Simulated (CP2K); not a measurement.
# BBr2Cl (SMILES ClB(Br)Br): AM1

What is the vertical singlet–triplet gap of BBr2Cl at AM1? 

Program for the calculation: CP2K 2026.2.

8 further runs of the same task are left out: 6 that didn't finish, 2 set aside as unsound or not needed.

## Step 1: The system as given

The species is BBr2Cl (4 atoms), meant as a singlet with charge 0. As SMILES, `ClB(Br)Br`. Geometry: relaxed at PBE0-D4/def2-TZVP.

Bond lengths: Cl1–B2 1.732 Å, B2–Br3 1.899 Å, B2–Br4 1.899 Å. Angles: Cl1–B2–Br3 120.0°, Cl1–B2–Br4 120.0°, Br3–B2–Br4 119.9°.

## Step 2: The energy at AM1

Contents of qs.inp:

```
&GLOBAL
  PROJECT qs
  RUN_TYPE ENERGY
  PRINT_LEVEL MEDIUM
&END

&FORCE_EVAL
  METHOD QUICKSTEP
  &DFT
    CHARGE 0
    MULTIPLICITY 1
    &QS
      METHOD AM1
      EPS_DEFAULT 1.0E-10
      &SE
        &COULOMB
          CUTOFF [angstrom] 50
          RC_RANGE [angstrom] 0
        &END
        &EXCHANGE
          CUTOFF [angstrom] 50
          RC_RANGE [angstrom] 0
        &END
      &END
    &END
    ! isolated system
    &POISSON
      PERIODIC NONE
      POISSON_SOLVER ANALYTIC
    &END
    ! self-consistent field
    &SCF
      SCF_GUESS ATOMIC
      EPS_SCF 1.0E-07
      MAX_SCF 80
      ADDED_MOS 8
      &DIAGONALIZATION
        ALGORITHM STANDARD
      &END
      &MIXING
        METHOD DIRECT_P_MIXING
        ALPHA 0.4
      &END
    &END
    ! extra output
    &PRINT
      &MOMENTS
        PERIODIC F
        REFERENCE COM
        MAX_MOMENT 1
      &END
      &MO ON
        ENERGIES T
        OCCUPATION_NUMBERS T
        NDIGITS 6
        &EACH
          QS_SCF 0
        &END
        ADD_LAST NUMERIC
      &END
      &HIRSHFELD OFF
      &END
    &END
  &END
  &SUBSYS
    &CELL
      ABC [angstrom] 14.4 14.8 14.2
      PERIODIC NONE
    &END
    &COORD
      Cl     6.892635     6.015665     8.057850
      B      7.091115     7.621565     7.439330
      Br     8.379425     8.784335     8.209950
      Br     6.020575     8.220875     5.990050
    &END
  &END
&END
```

Launch:

```
$ OMP_NUM_THREADS=1 cp2k.psmp -i qs.inp > qs.out 2>&1
```

What it wrote:

```text
CP2K| version string:                                       CP2K version 2026.2
[...]
 GLOBAL| Method name                                                        CP2K
[...]
 GLOBAL| Run type                                                         ENERGY
[...]
 *** WARNING in qs_environment.F:2210 :: More added MOs requested than     ***
 *** available. The full set of unoccupied MOs will be used. Use           ***
 *** 'ADDED_MOS -1' to always use all available MOs and to get rid of this ***
[...]
                             - Atoms:                                          4
[...]
                             - Spherical basis functions:                     16
[...]
 Number of electrons:                                                         24
[...]
     1 P_Mix/Diag. 0.40E+00    0.0     0.54524457       -39.8174439149 -3.98E+01
[...]
    19 DIIS/Diag.  0.71E-07    0.0     0.00000008       -42.3634161591 -3.69E-13
  *** SCF run converged in    19 steps ***
  Core-core repulsion energy [eV]:                           1063.25740586770598
  Core Hamiltonian energy [eV]:                             -1890.51529172716414
  Two-electron integral energy [eV]:                         -651.01858544079312
  Electronic energy [eV]:                                   -2216.02458444756076
  Total energy [eV]:                                        -1152.76717857985477
  Atomic reference energy [eV]:                              1150.00485987233560
  Heat of formation [kcal/mol]:                               -63.70058772868020
[...]
 SE_DIPOLE| Moment [Debye]          0.01317692       0.10670914      -0.04109587
 SE_DIPOLE| Derivative [a.u.]       0.00000000       0.00000000       0.00000000
 ENERGY| Total FORCE_EVAL ( QS ) energy [hartree]            -42.363416159083272
[...]
```

It took 0.22 s on 1 thread of Arm Neoverse V2, shared host.

## Step 3: The triplet

Contents of gas.inp:

```
&GLOBAL
  PROJECT_NAME gas
  RUN_TYPE ENERGY
  PRINT_LEVEL MEDIUM
&END GLOBAL

&FORCE_EVAL
  METHOD QS
  &DFT
    MULTIPLICITY 3
    UNRESTRICTED_KOHN_SHAM T
    &QS
      METHOD AM1
      EPS_DEFAULT 1.0E-10
      &SE
        &COULOMB
          CUTOFF [angstrom] 50
          RC_RANGE [angstrom] 0
        &END COULOMB
        &EXCHANGE
          CUTOFF [angstrom] 50
          RC_RANGE [angstrom] 0
        &END EXCHANGE
      &END SE
    &END QS
    ! no periodic images
    &POISSON
      PERIODIC NONE
      POISSON_SOLVER ANALYTIC
    &END POISSON
    ! self-consistent field
    &SCF
      SCF_GUESS ATOMIC
      EPS_SCF 1.0E-07
      MAX_SCF 40
      &OT
        MINIMIZER CG
        PRECONDITIONER FULL_SINGLE_INVERSE
      &END OT
      &OUTER_SCF
        EPS_SCF 1.0E-07
        MAX_SCF 10
      &END OUTER_SCF
    &END SCF
    &PRINT
      &MOMENTS
        PERIODIC F
        REFERENCE COM
        MAX_MOMENT 1
      &END MOMENTS
      &MO_CUBES
        NLUMO 3
        NHOMO -1
        WRITE_CUBE F
      &END MO_CUBES
      &HIRSHFELD OFF
      &END HIRSHFELD
    &END PRINT
  &END DFT
  &SUBSYS
    &CELL
      ABC 14.4 14.8 14.2
      PERIODIC NONE
    &END CELL
    &COORD
      Cl     6.892635     6.015665     8.057850
      B      7.091115     7.621565     7.439330
      Br     8.379425     8.784335     8.209950
      Br     6.020575     8.220875     5.990050
    &END COORD
  &END SUBSYS
&END FORCE_EVAL
```

Launch:

```
$ OMP_NUM_THREADS=1 cp2k.psmp -i gas.inp -o gas.out
```

What it wrote:

```text
CP2K| version string:                                       CP2K version 2026.2
[...]
 GLOBAL| Method name                                                        CP2K
[...]
 GLOBAL| Run type                                                         ENERGY
[...]
                             - Atoms:                                          4
[...]
                             - Spherical basis functions:                     16
[...]
 Number of electrons:                                                         13
[...]
     1 OT CG       0.80E-01    0.0     0.20039389       -39.8298813271 -3.98E+01
[...]
    26 OT CG       0.41E+00    0.0     0.00000007       -42.2714896203 -9.81E-13
  *** SCF run converged in    26 steps ***
  Core-core repulsion energy [eV]:                           1063.25740586770598
  Core Hamiltonian energy [eV]:                             -1880.65168560385246
  Two-electron integral energy [eV]:                         -665.74290101809356
  Electronic energy [eV]:                                   -2213.52313611289901
  Total energy [eV]:                                        -1150.26573024519348
  Atomic reference energy [eV]:                              1150.00485987233560
  Heat of formation [kcal/mol]:                                -6.01581418784736
[...]
 SE_DIPOLE| Moment [Debye]          2.20590704      -0.78781795       2.75531029
 SE_DIPOLE| Derivative [a.u.]       0.00000000       0.00000000       0.00000000
 *** WARNING in qs_scf_post_se.F:140 :: Printing of MO cube files not ***
 *** implemented for Semi-Empirical method.                           ***
 ENERGY| Total FORCE_EVAL ( QS ) energy [hartree]            -42.271489620254982
[...]
```

Run time: 1.1 s. Hardware: 1 thread of Arm Neoverse V2, shared host.

## Step 4: Outcome

Level: AM1.

| quantity | value |
| --- | --- |
| singlet: total energy | -42.36342 Eh |
| singlet: dipole moment | 0.12 D |
| singlet: HOMO energy | -11.38 eV |
| singlet: LUMO energy | -1.58 eV |
| singlet: HOMO–LUMO gap | 9.81 eV |
| singlet: heat of formation | -63.7 kcal/mol |
| triplet: total energy | -42.27149 Eh |
| triplet: dipole moment | 3.62 D |
| triplet: heat of formation | -6.0 kcal/mol |
| vertical energy of the triplet above the singlet | 2.501 eV |

In words: At this shape the triplet lies 2.50 eV (58 kcal/mol) above the singlet.
